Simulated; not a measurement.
# MnB3: one candidate structure, part 3 of 4

Aim: relax MnB3 from this start, Cu3Au (L1_2) type (Pm-3m, No. 221), and see where it ends.

DFT PBE, scalar-relativistic, plane waves, PAW.

## Step 4: Full relaxation

input.yaml reads:

```yaml
crystal:
  lattice:
    - [3.0290682238, 0.0, 0.0]
    - [0.0, 3.0290682238, 0.0]
    - [0.0, 0.0, 3.0290682238]
  atoms:
    - { symbol: Mn, position: [0.0, 0.0, 0.0], spin: 1.39 }
    - { symbol: B, position: [0.0, 0.5, 0.5] }
    - { symbol: B, position: [0.5, 0.0, 0.5] }
    - { symbol: B, position: [0.5, 0.5, 0.0] }
basis:
  ecutwfc: 420
kpoints:
  mp_grid: { grid: [16, 16, 16] }
hamiltonian:
  xc: pbe
scf:
  occupations: { method: gaussian, width: 0.1 }
output:
  forces: true
  stress: true
  eigenvalues: true
  populations: true
magnetization:
  spin_polarized: true
relax:
  adjacent_minimum: "off"
  f_tol: 0.01
  max_steps: 80
  cell: { stress_tol: 0.05 }
```

Command:

```sh
> dft run input.yaml --threads 1 --pin off --max-ram 2560MiB --backend cpu --events-out ev --progress --plain --runs-dir out
```

What it wrote:

```text
Warning: RAYON_NUM_THREADS=1 ignored (pool sized by the plan → 1); use --threads N
Engine: dft, x86_64-unknown-linux-gnu
Pseudopotentials: kind: paw
Pseudopotential: Mn, paw, valence charge 15, recommended cutoff 420 eV (normal), Mn.paw
Pseudopotential: B, paw, valence charge 3, recommended cutoff 420 eV (normal), B.paw
Functional definition: PBE
  parameter kappa = 0.804
  parameter beta = 0.06672455060314922
  exchange = pbe_x(kappa = kappa, mu = beta*pi^2/3)
  correlation = pbe_c(beta = beta)
Crystal: 4 atoms, lattice volume = 27.792 Å³
Basis set: ecut = 420 eV, 515 PW (Γ), exchange–correlation on 48×48×48 points (8 copies of the dense FFT grid, shifted against one another)
Bands: 17, of which v1, the nominal top of the filled ones, is band 12 counted from 1 (11 counted from 0)
Symmetry: 48 space group operations
Space group: Pm-3m (ITA 221), of the structure as read, at distance tolerance 3.0e-5 Å
Magnetic group: BNS 221.92 (UNI 1594), of the structure as read, at distance tolerance 3.0e-5 Å
k-points: 165 of 4096
Non-local potential: Mn, projectors of the file, l = 0: 3, l = 1: 2, l = 2: 3, l = 3: 1
Non-local potential: B, projectors of the file, l = 0: 2, l = 1: 2, l = 2: 1
PAW form: soft (Blöchl's): semilocal exchange-correlation on the pseudo side does not see the compensation charge
PAW one-centre angular grid: Mn, 590 points (default); XC on 64 Gauss nodes
PAW one-centre angular grid: B, 110 points (default); XC on 64 Gauss nodes
Initial density: superposition of atomic densities (chi_scale 0.1, normalization cell)
Starting moments: Σ|m| = 1.39 μB on 1 of 4 sites
Initial wavefunctions: pseudopotential atomic-orbital guess
Functional: x = pbe(κ = 0.804, μ = 0.2195149727645171), c = pbe(β = 0.06672455060314922)
SCF iter   1: F=—  HF=-4365.587870 eV  |F-HF|=—  |Δ(HF+E_count)|=         —  Δρ=8.34e-2 (↑8.17e-2 ↓8.34e-2)  dr2=6.78e0  dr2_m=5.89e-2  M=1.338 μB ∫|m|=1.390 μB  β_m=0.30  ethr=3.10e-3  ⟨swp⟩=4.2  Hψ=23597  notcnv=0
Mixer restart at iter 1: flushing history
preconditioner: auto → none  [metal: Δε(μ)=0.001 eV  Ē_g=9.611 eV  σ=0.100 eV  W_gap=0.01  n_scr=6 (ndim 8)  ℏωp=28.2 eV  f_vac=0.000  D(μ)=2.15/eV (n_scr^D=26)  sad-step TF]
SCF iter   2: F=—  HF=-4362.436357 eV  |F-HF|=—  |Δ(HF+E_count)|=    3.15e0  Δρ=2.74e-2 (↑2.45e-2 ↓2.74e-2)  dr2=2.32e-1  dr2_m=9.79e-2  M=1.457 μB ∫|m|=1.520 μB  β_m=0.32  ethr=3.10e-3  ⟨swp⟩=2.8  Hψ=14082  notcnv=0  defer=152
SCF iter   3: F=—  HF=-4363.042444 eV  |F-HF|=—  |Δ(HF+E_count)|=         —  Δρ=3.88e-2 (↑3.88e-2 ↓1.38e-2)  dr2=2.36e-1  dr2_m=1.40e-1  M=1.607 μB ∫|m|=1.689 μB  β_m=0.32  ethr=9.66e-4  ⟨swp⟩=2.1  Hψ=8867  notcnv=0  defer=152
Mixer restart at iter 3: flushing history
SCF iter   4: F=—  HF=-4363.943639 eV  |F-HF|=—  |Δ(HF+E_count)|=   9.01e-1  Δρ=1.51e-2 (↑1.51e-2 ↓1.13e-2)  dr2=2.00e-2  dr2_m=3.84e-2  M=1.577 μB ∫|m|=1.645 μB  β_m=0.42  ethr=9.66e-4  ⟨swp⟩=3.5  Hψ=11199  notcnv=0  defer=155
SCF iter   5: F=—  HF=-4364.499198 eV  |F-HF|=—  |Δ(HF+E_count)|=   5.56e-1  Δρ=1.72e-2 (↑1.72e-2 ↓1.25e-2)  dr2=2.37e-1  dr2_m=4.09e-3  M=1.556 μB ∫|m|=1.608 μB  β_m=0.42  ethr=8.33e-5  ⟨swp⟩=2.6  Hψ=12868  notcnv=0  defer=152
SCF iter   6: F=—  HF=-4364.757783 eV  |F-HF|=—  |Δ(HF+E_count)|=   2.59e-1  Δρ=8.65e-3 (↑4.26e-3 ↓8.65e-3)  dr2=5.08e-2  dr2_m=1.71e-3  M=1.529 μB ∫|m|=1.575 μB  β_m=0.71  ethr=8.33e-5  ⟨swp⟩=2.3  Hψ=10895  notcnv=0  defer=153
SCF iter   7: F=—  HF=-4364.895339 eV  |F-HF|=—  |Δ(HF+E_count)|=   1.38e-1  Δρ=5.26e-3 (↑2.10e-3 ↓5.26e-3)  dr2=1.51e-2  dr2_m=6.74e-4  M=1.483 μB ∫|m|=1.521 μB  β_m=0.86  ethr=8.33e-5  ⟨swp⟩=2.0  Hψ=11347  notcnv=0  defer=150
SCF iter   8: F=—  HF=-4364.903752 eV  |F-HF|=—  |Δ(HF+E_count)|=   8.41e-3  Δρ=8.74e-4 (↑2.31e-4 ↓8.74e-4)  dr2=1.69e-4  dr2_m=7.18e-5  M=1.463 μB ∫|m|=1.498 μB  β_m=0.93  ethr=6.28e-5  ⟨swp⟩=2.2  Hψ=9256  notcnv=0  defer=147
SCF iter   9: F=—  HF=-4364.903999 eV  |F-HF|=—  |Δ(HF+E_count)|=   2.47e-4  Δρ=5.12e-5 (↑3.40e-5 ↓5.12e-5)  dr2=3.22e-7  dr2_m=3.44e-7  M=1.458 μB ∫|m|=1.491 μB  β_m=0.89  ethr=7.05e-7  ⟨swp⟩=2.0  Hψ=8216  notcnv=0  defer=147
SCF iter  10: F=—  HF=-4364.903998 eV  |F-HF|=—  |Δ(HF+E_count)|=   5.48e-7  Δρ=1.35e-5 (↑6.39e-6 ↓1.35e-5)  dr2=9.93e-8  dr2_m=1.07e-8  M=1.458 μB ∫|m|=1.491 μB  β_m=0.94  ethr=1.34e-9  ⟨swp⟩=2.0  Hψ=9255  notcnv=0  defer=147
SCF iter  11: F=—  HF=-4364.903998 eV  |F-HF|=—  |Δ(HF+E_count)|=   9.36e-8  Δρ=3.87e-6 (↑3.87e-6 ↓3.23e-6)  dr2=1.10e-8  dr2_m=2.74e-10  M=1.458 μB ∫|m|=1.491 μB  β_m=0.92  ethr=4.14e-10  ⟨swp⟩=2.1  Hψ=7865  notcnv=0  defer=147
iter 12 did not close the SCF: its close was put off until two iterations running show no level that it waits for move by more than its bar (scf_convergence_deferred on its scf_iter line)
SCF iter  12: F=-4364.903998 eV  HF=-4364.903998 eV  |F-HF|=2.09e-8  |Δ(HF+E_count)|=   4.45e-9  Δρ=5.12e-6 (↑3.73e-6 ↓5.12e-6)  dr2=2.32e-8  dr2_m=2.11e-10  M=1.458 μB ∫|m|=1.491 μB  β_m=0.94  ethr=4.59e-11  ⟨swp⟩=3.6  Hψ=17373  notcnv=0
iter 13 did not close the SCF: its close was put off until two iterations running show no level that it waits for move by more than its bar (scf_convergence_deferred on its scf_iter line)
SCF iter  13: F=-4364.903998 eV  HF=-4364.903998 eV  |F-HF|=2.80e-9  |Δ(HF+E_count)|=   2.17e-9  Δρ=1.98e-6 (↑1.23e-6 ↓1.98e-6)  dr2=3.12e-9  dr2_m=4.14e-11  M=1.458 μB ∫|m|=1.491 μB  β_m=0.81  ethr=4.59e-11  ⟨swp⟩=1.9  Hψ=15348  notcnv=0
SCF iter  14: F=-4364.903998 eV  HF=-4364.903998 eV  |F-HF|=2.82e-11  |Δ(HF+E_count)|=  3.42e-10  Δρ=1.94e-7 (↑1.25e-7 ↓1.94e-7)  dr2=3.20e-11  dr2_m=3.58e-13  M=1.458 μB ∫|m|=1.491 μB  ethr=1.30e-11  ⟨swp⟩=1.6  Hψ=13083  notcnv=0
the search or the solves at the SCF's close seem to have found levels that the self-consistency loop had missed (the run counts 3). By its estimate they hold under 1e-12 electrons; where the run keeps them, the occupations were computed again with them
SCF 1 converged in 14 iterations: F = -4364.903998 eV  dr2 = 3.20e-11
relax step   1: F+E_penalty+E_count = -4364.90399823 eV  Δ(F+E_penalty+E_count) = +0.000e0 eV  max|allowed force component| = 4.331e-30 eV/Å  Δτ_max = 0.0000 Å  P = +0.505 GPa  Ω = 27.792 Å³  (14 SCF iters, dr2 threshold 1.00e-7 eV, accepted)
Crystal: 4 atoms, lattice volume = 27.817 Å³
Initial density: handed on by an earlier stage of this run
Starting moments: Σ|m| = 1.39 μB on 1 of 4 sites; this step starts from the density that it was given
Initial wavefunctions: those handed on with the density
iter 1 solved again at ethr=1.42e-7 eV; its pass at ethr=3.10e-3 eV (dr2=3.41e-5 eV) is discarded
SCF iter   1: F=—  HF=-4364.904016 eV  |F-HF|=—  |Δ(HF+E_count)|=         —  Δρ=2.07e-4 (↑2.07e-4 ↓1.32e-4)  dr2=3.30e-5  dr2_m=4.33e-7  M=1.459 μB ∫|m|=1.492 μB  β_m=0.65  ethr=1.42e-7  ⟨swp⟩=1.3  Hψ=26785  notcnv=0
preconditioner: auto → none  [metal: Δε(μ)=0.004 eV  Ē_g=9.223 eV  σ=0.100 eV  W_gap=0.02  n_scr=6 (ndim 8)  ℏωp=28.2 eV  f_vac=0.000  D(μ)=1.88/eV (n_scr^D=18)]
SCF iter   2: F=—  HF=-4364.904003 eV  |F-HF|=—  |Δ(HF+E_count)|=   1.30e-5  Δρ=3.71e-4 (↑3.71e-4 ↓1.72e-4)  dr2=6.68e-5  dr2_m=2.71e-6  M=1.457 μB ∫|m|=1.491 μB  β_m=0.30  ethr=1.38e-7  ⟨swp⟩=2.0  Hψ=9618  notcnv=0
SCF iter   3: F=—  HF=-4364.904002 eV  |F-HF|=—  |Δ(HF+E_count)|=   1.34e-6  Δρ=3.13e-5 (↑3.13e-5 ↓2.01e-5)  dr2=2.99e-7  dr2_m=2.65e-8  M=1.458 μB ∫|m|=1.491 μB  β_m=0.47  ethr=1.38e-7  ⟨swp⟩=2.4  Hψ=9189  notcnv=0
SCF iter   4: F=—  HF=-4364.904007 eV  |F-HF|=—  |Δ(HF+E_count)|=   5.33e-6  Δρ=3.70e-5 (↑6.72e-6 ↓3.70e-5)  dr2=3.98e-7  dr2_m=9.91e-8  M=1.459 μB ∫|m|=1.492 μB  β_m=0.47  ethr=1.25e-9  ⟨swp⟩=2.0  Hψ=9596  notcnv=0
SCF iter   5: F=—  HF=-4364.904011 eV  |F-HF|=—  |Δ(HF+E_count)|=   4.05e-6  Δρ=3.53e-5 (↑1.24e-5 ↓3.53e-5)  dr2=1.72e-7  dr2_m=1.42e-7  M=1.459 μB ∫|m|=1.492 μB  β_m=0.18  ethr=1.25e-9  ⟨swp⟩=2.0  Hψ=9184  notcnv=0
SCF iter   6: F=—  HF=-4364.904014 eV  |F-HF|=—  |Δ(HF+E_count)|=   2.18e-6  Δρ=2.25e-5 (↑2.25e-5 ↓1.03e-5)  dr2=1.74e-7  dr2_m=4.66e-8  M=1.460 μB ∫|m|=1.493 μB  β_m=0.58  ethr=7.16e-10  ⟨swp⟩=2.2  Hψ=9696  notcnv=0
SCF iter   7: F=—  HF=-4364.904014 eV  |F-HF|=—  |Δ(HF+E_count)|=   2.27e-7  Δρ=1.33e-5 (↑1.33e-5 ↓1.07e-5)  dr2=1.87e-7  dr2_m=5.62e-10  M=1.460 μB ∫|m|=1.493 μB  β_m=0.79  ethr=7.16e-10  ⟨swp⟩=2.0  Hψ=9468  notcnv=0
SCF iter   8: F=-4364.904014 eV  HF=-4364.904014 eV  |F-HF|=1.66e-7  |Δ(HF+E_count)|=   6.78e-8  Δρ=1.50e-5 (↑9.71e-6 ↓1.50e-5)  dr2=1.86e-7  dr2_m=2.26e-9  M=1.460 μB ∫|m|=1.493 μB  ethr=7.16e-10  ⟨swp⟩=2.0  Hψ=17431  notcnv=0
SCF 2 converged in 8 iterations: F = -4364.904014 eV  dr2 = 1.86e-7
relax step   2: F+E_penalty+E_count = -4364.90401365 eV  Δ(F+E_penalty+E_count) = -1.542e-5 eV  max|allowed force component| = 4.487e-30 eV/Å  Δτ_max = 0.0000 Å  P = +0.246 GPa  Ω = 27.817 Å³  energy of the carried Pulay correction = -4.091e-5 eV  (8 SCF iters, dr2 threshold 4.00e-7 eV, accepted)
Crystal: 4 atoms, lattice volume = 27.840 Å³
iter 1 solved again at ethr=1.33e-7 eV; its pass at ethr=3.10e-3 eV (dr2=3.19e-5 eV) is discarded
SCF iter   1: F=—  HF=-4364.903995 eV  |F-HF|=—  |Δ(HF+E_count)|=         —  Δρ=1.99e-4 (↑1.99e-4 ↓1.28e-4)  dr2=3.09e-5  dr2_m=3.93e-7  M=1.460 μB ∫|m|=1.494 μB  β_m=0.65  ethr=1.33e-7  ⟨swp⟩=1.3  Hψ=26828  notcnv=0
preconditioner: auto → none  [metal: Δε(μ)=0.001 eV  Ē_g=9.216 eV  σ=0.100 eV  W_gap=0.00  n_scr=6 (ndim 8)  ℏωp=28.2 eV  f_vac=0.000  D(μ)=1.87/eV (n_scr^D=18)]
SCF iter   2: F=—  HF=-4364.903983 eV  |F-HF|=—  |Δ(HF+E_count)|=   1.19e-5  Δρ=3.57e-4 (↑3.57e-4 ↓1.64e-4)  dr2=6.16e-5  dr2_m=2.57e-6  M=1.459 μB ∫|m|=1.492 μB  β_m=0.28  ethr=1.29e-7  ⟨swp⟩=2.0  Hψ=9623  notcnv=0  recentre
SCF iter   3: F=—  HF=-4364.903982 eV  |F-HF|=—  |Δ(HF+E_count)|=   1.58e-6  Δρ=3.12e-5 (↑3.12e-5 ↓1.86e-5)  dr2=2.64e-7  dr2_m=2.96e-8  M=1.460 μB ∫|m|=1.493 μB  β_m=0.47  ethr=1.29e-7  ⟨swp⟩=2.5  Hψ=9267  notcnv=0
SCF iter   4: F=—  HF=-4364.903986 eV  |F-HF|=—  |Δ(HF+E_count)|=   4.63e-6  Δρ=3.37e-5 (↑6.09e-6 ↓3.37e-5)  dr2=3.51e-7  dr2_m=7.48e-8  M=1.460 μB ∫|m|=1.494 μB  β_m=0.73  ethr=1.10e-9  ⟨swp⟩=2.0  Hψ=9595  notcnv=0
SCF iter   5: F=—  HF=-4364.903990 eV  |F-HF|=—  |Δ(HF+E_count)|=   3.62e-6  Δρ=3.35e-5 (↑1.08e-5 ↓3.35e-5)  dr2=2.45e-7  dr2_m=1.15e-7  M=1.461 μB ∫|m|=1.494 μB  β_m=0.31  ethr=1.10e-9  ⟨swp⟩=2.0  Hψ=9317  notcnv=0
SCF iter   6: F=—  HF=-4364.903992 eV  |F-HF|=—  |Δ(HF+E_count)|=   1.72e-6  Δρ=1.50e-5 (↑1.50e-5 ↓1.23e-5)  dr2=2.03e-7  dr2_m=2.08e-9  M=1.461 μB ∫|m|=1.494 μB  β_m=0.60  ethr=1.02e-9  ⟨swp⟩=2.2  Hψ=9560  notcnv=0
SCF iter   7: F=—  HF=-4364.903992 eV  |F-HF|=—  |Δ(HF+E_count)|=   3.65e-7  Δρ=4.05e-6 (↑3.95e-6 ↓4.05e-6)  dr2=1.83e-8  dr2_m=2.43e-10  M=1.461 μB ∫|m|=1.495 μB  β_m=0.67  ethr=8.47e-10  ⟨swp⟩=2.1  Hψ=7288  notcnv=0
SCF iter   8: F=-4364.903992 eV  HF=-4364.903992 eV  |F-HF|=4.72e-8  |Δ(HF+E_count)|=   4.88e-8  Δρ=8.57e-6 (↑4.64e-6 ↓8.57e-6)  dr2=5.19e-8  dr2_m=1.13e-9  M=1.461 μB ∫|m|=1.495 μB  ethr=7.64e-11  ⟨swp⟩=1.9  Hψ=14936  notcnv=0
SCF 3 converged in 8 iterations: F = -4364.903992 eV  dr2 = 5.19e-8
relax step   3: F+E_penalty+E_count = -4364.90399217 eV  Δ(F+E_penalty+E_count) = +2.148e-5 eV  max|allowed force component| = 6.081e-31 eV/Å  Δτ_max = 0.0000 Å  P = -0.004 GPa  Ω = 27.840 Å³  energy of the carried Pulay correction = -7.979e-5 eV  (8 SCF iters, dr2 threshold 1.51e-7 eV, accepted)
Initial wavefunctions: pseudopotential atomic-orbital guess (no wavefunctions were taken with the density)
iter 1 solved again at ethr=8.00e-9 eV; its pass at ethr=3.10e-3 eV (dr2=1.92e-6 eV) is discarded
SCF iter   1: F=—  HF=-4364.904102 eV  |F-HF|=—  |Δ(HF+E_count)|=         —  Δρ=4.65e-6 (↑3.96e-6 ↓4.65e-6)  dr2=8.21e-9  dr2_m=1.55e-10  M=1.461 μB ∫|m|=1.495 μB  β_m=0.65  ethr=8.00e-9  ⟨swp⟩=3.1  Hψ=41625  notcnv=0
preconditioner: auto → none  [metal: Δε(μ)=0.006 eV  Ē_g=9.216 eV  σ=0.100 eV  W_gap=0.04  n_scr=6 (ndim 8)  ℏωp=28.2 eV  f_vac=0.000  D(μ)=1.87/eV (n_scr^D=18)]
SCF iter   2: F=—  HF=-4364.904102 eV  |F-HF|=—  |Δ(HF+E_count)|=  3.79e-10  Δρ=4.34e-6 (↑4.34e-6 ↓2.72e-6)  dr2=1.09e-8  dr2_m=2.37e-10  M=1.461 μB ∫|m|=1.495 μB  β_m=0.30  ethr=3.42e-11  ⟨swp⟩=2.1  Hψ=8961  notcnv=0
SCF iter   3: F=—  HF=-4364.904102 eV  |F-HF|=—  |Δ(HF+E_count)|=   3.49e-9  Δρ=1.69e-6 (↑1.55e-6 ↓1.69e-6)  dr2=3.72e-10  dr2_m=2.79e-11  M=1.461 μB ∫|m|=1.495 μB  β_m=0.43  ethr=3.42e-11  ⟨swp⟩=2.4  Hψ=8683  notcnv=0
SCF iter   4: F=—  HF=-4364.904102 eV  |F-HF|=—  |Δ(HF+E_count)|=   7.70e-9  Δρ=1.35e-6 (↑9.68e-7 ↓1.35e-6)  dr2=2.25e-10  dr2_m=2.70e-10  M=1.461 μB ∫|m|=1.495 μB  β_m=0.72  ethr=1.55e-12  ⟨swp⟩=2.0  Hψ=9630  notcnv=0
SCF iter   5: F=—  HF=-4364.904102 eV  |F-HF|=—  |Δ(HF+E_count)|=   4.85e-9  Δρ=1.01e-6 (↑4.61e-7 ↓1.01e-6)  dr2=2.01e-10  dr2_m=1.23e-10  M=1.461 μB ∫|m|=1.495 μB  β_m=0.86  ethr=1.00e-12  ⟨swp⟩=2.1  Hψ=9480  notcnv=0
SCF iter   6: F=—  HF=-4364.904102 eV  |F-HF|=—  |Δ(HF+E_count)|=   1.60e-9  Δρ=2.58e-7 (↑2.58e-7 ↓2.44e-7)  dr2=6.87e-11  dr2_m=5.14e-14  M=1.461 μB ∫|m|=1.495 μB  β_m=0.86  ethr=1.00e-12  ⟨swp⟩=2.5  Hψ=9887  notcnv=0
SCF iter   7: F=—  HF=-4364.904102 eV  |F-HF|=—  |Δ(HF+E_count)|=  7.37e-11  Δρ=9.70e-8 (↑7.30e-8 ↓9.70e-8)  dr2=8.35e-12  dr2_m=5.59e-14  M=1.461 μB ∫|m|=1.495 μB  β_m=0.85  ethr=1.00e-12  ⟨swp⟩=1.9  Hψ=6785  notcnv=0
SCF iter   8: F=-4364.904102 eV  HF=-4364.904102 eV  |F-HF|=2.73e-12  |Δ(HF+E_count)|=  9.09e-12  Δρ=5.62e-8 (↑3.49e-8 ↓5.62e-8)  dr2=2.41e-12  dr2_m=3.94e-14  M=1.461 μB ∫|m|=1.495 μB  ethr=1.00e-12  ⟨swp⟩=2.6  Hψ=16883  notcnv=0
SCF 4 converged in 8 iterations: F = -4364.904102 eV  dr2 = 2.41e-12
relax step   4: F+E_penalty+E_count = -4364.90410204 eV  Δ(F+E_penalty+E_count) = -1.099e-4 eV  max|allowed force component| = 6.409e-31 eV/Å  Δτ_max = 0.0000 Å  P = -0.000 GPa  Ω = 27.840 Å³  stress off target by 1.91e-5 GPa  SCF on the basis re-selected at this cell (its energy is not comparable with the rows above)  (8 SCF iters)
basis re-selected at this cell: Δ(F+E_penalty+E_count) = -1.099e-4 eV, ΔP = +0.004 GPa vs the last step (what re-selecting the basis moved, of the pressure what is left beyond the Pulay correction that the steps carried, after the strain that the cell walked since its last selection, with what the two solves' SCF thresholds leave and, on support functions, any second-order correction that the steps lacked; it is no measure of the basis error at this ecutwfc). This SCF's stress stands 1.91e-5 GPa from its target on what of the cell is left free (relax.cell.stress_tol is 5.00e-2 GPa) and its largest allowed force component is 6.41e-31 eV/Å (relax.f_tol is 1.00e-2 eV/Å): within both
SCF converged after 8 iterations
Magnetization: 1.4614 μB (12.7307 up, 11.2693 down)
Absolute magnetization: 1.4978 μB (∫|ρ↑−ρ↓|, with the PAW one-centre terms)
Spin contamination: 0.0244 ħ² per cell (⟨S²⟩ above its minimum at these occupations)
Per-site moments (μB) at R_I (Å): [(1.2959144468039319, 0.8840222257880478), (0.005749783630773467, 0.8840222257880478), (0.00574978363077349, 0.8840222257880478), (0.005749783630773433, 0.8840222257880478)]
Free energy (F): -4364.904102 eV
Harris-Foulkes:  -4364.904102 eV  (|F-HF|=2.73e-12)
Internal energy: -4364.894765 eV  (E = F + TS)
E sigma→0 (E₀):  -4364.899433 eV
Entropy (-TS):   -0.009337 eV (-2.334 meV/atom)
Fermi energy:    17.275735 eV
--- Per-component energies (eV) ---
  E_band       = -130.042878
  E_kinetic    = 458.644979
  E_local      = -2109.893512  (includes V_loc(G=0)·N_el)
  E_nonlocal   = 271.526565
  E_hartree    = 909.848324
  E_xc         = -213.551033
  E_vxc        = -264.914051  (∫ρ·V_xc dr)
  E_paw        = -1534.583352  (= ΣΔE_a)
  E_vpaw       = -305.103399  (= ΣTr[D̂ρ^β])
  E_aug_tail   = -0.000016  (compensation charges beyond the density's cutoff)
  E_ewald      = -2146.886719
  E_smearing   = -0.009337  (= −TS)
  E_closure    = 0.000000  (closes the sum)
  Σ components = -4364.904102   (vs F -4364.904102, Δ=0.00e0)
--- Forces (eV/Å), atoms counted from 1 ---
  atom   1  Mn    -0.00000000     0.00000000     0.00000000
  atom   2  B     -0.00000000     0.00000000     0.00000000
  atom   3  B     -0.00000000    -0.00000000     0.00000000
  atom   4  B     -0.00000000     0.00000000     0.00000000
  max |Σ_I F_I| component: 1.64e-30 eV/Å
--- Stress (GPa, compression-positive) ---
       -0.000019       0.000000       0.000000
        0.000000      -0.000019       0.000000
        0.000000       0.000000      -0.000019
  P = ⅓ Tr σ = -0.0000 GPa (-0.000 kbar)
--- Band table (eV; the first three rows and the last of 330) ---
  k-point 0 ↑: bands = ["-63.0026", "-31.8106", "-31.8106", "-31.8106", "0.9527", "11.4677", "11.4677", "12.3605", "12.3605", "12.3605", "15.5419", "15.5419", "15.5419", "21.7927", "21.7927", "21.8412", "21.8412"]
  k-point 1 ↑: bands = ["-63.0024", "-31.8132", "-31.8103", "-31.8103", "1.0088", "10.9921", "11.4771", "12.3360", "12.3360", "12.7104", "15.5473", "15.5739", "15.5739", "21.4158", "21.8272", "21.8730", "21.8730"]
  k-point 2 ↑: bands = ["-63.0019", "-31.8206", "-31.8095", "-31.8095", "1.1766", "10.1380", "11.5043", "12.2660", "12.2660", "13.2310", "15.5630", "15.6757", "15.6757", "20.9953", "21.7908", "21.9258", "21.9258"]
  k-point 164 ↓: bands = ["-61.4709", "-30.3876", "-30.3876", "-30.3876", "8.4640", "9.4658", "9.4658", "9.4658", "10.7906", "10.7906", "10.7906", "17.9788", "17.9788", "20.5254", "20.5254", "20.5254", "22.2390"]
--- Relaxed structure (3 steps of the walk, 3 accepted, 1 SCFs on fresh bases) ---
  F+E_penalty+E_count = -4364.90410204 eV   max|allowed force component| = 6.409e-31 eV/Å   (the final SCF, on the basis selected at the relaxed cell)
  cell:  # Å, volume = 27.8396 Å³
    - [3.030778717936261, 1.6049416203226965e-35, -6.0185310762101114e-36]
    - [1.0030885127016854e-35, 3.030778717936261, -1.0030885127016853e-36]
    - [-6.0185310762101114e-36, -1.0030885127016853e-36, 3.030778717936261]
  atoms:
    - { symbol: Mn, position: [-2.0697134340059862e-38, -1.021921009522394e-37, -1.6816421674167375e-38] }
    - { symbol: B, position: [-2.069713438343e-38, 0.5, 0.5] }
    - { symbol: B, position: [0.5, 6.46785449186468e-39, 0.5] }
    - { symbol: B, position: [0.5, 0.5, -1.2935708982564578e-39] }
--- Löwdin populations: 4 sites ---
  site symbol       q [e]    m [muB]
     0     Mn     14.4071     1.4032
     1      B      3.1692     0.0181
     2      B      3.1692     0.0181
     3      B      3.1692     0.0181
  spilling = 0.003552 (of n_electrons = 24.000000)
```

Wall time 28 s (1 thread of Intel Xeon 6975P-C (Granite Rapids), shared host); peak memory 0.48 GiB.

Step by step:

```
step  E - E(step 1) (eV/cell)  largest force component (eV/Å)  pressure (GPa)  volume (Å³)
   1                   0.0000                          0.0000            0.51        27.79
   2                   0.0000                          0.0000            0.25        27.82
   3                   0.0000                          0.0000            0.00        27.84
   4                  -0.0001                          0.0000            0.00        27.84
```

Step 1 is the start. Step 4 repeats the geometry before it on a plane-wave basis chosen anew for that cell, so its energy need not be comparable with the rows above.

|  | before | after | change |
| --- | --- | --- | --- |
| a (Å) | 3.029 | 3.031 | +0.1 % |
| b (Å) | 3.029 | 3.031 | +0.1 % |
| c (Å) | 3.029 | 3.031 | +0.1 % |
| volume (Å³/atom) | 6.95 | 6.96 | +0.2 % |
| shortest distance (Å) | 2.142 | 2.143 | +0.1 % |
| space group (0.01 Å) | Pm-3m | Pm-3m | same |

Forces and stress were held to the start's 48 operations: a distortion of lower symmetry was not tested.

Site by site:

| atom | moment in the atom's sphere (μB) | Löwdin electrons |
| --- | --- | --- |
| Mn1 | 1.30 | 14.41 |
| B2 | 0.01 | 3.17 |
| B3 | 0.01 | 3.17 |
| B4 | 0.01 | 3.17 |

[end of part 3 of 4]
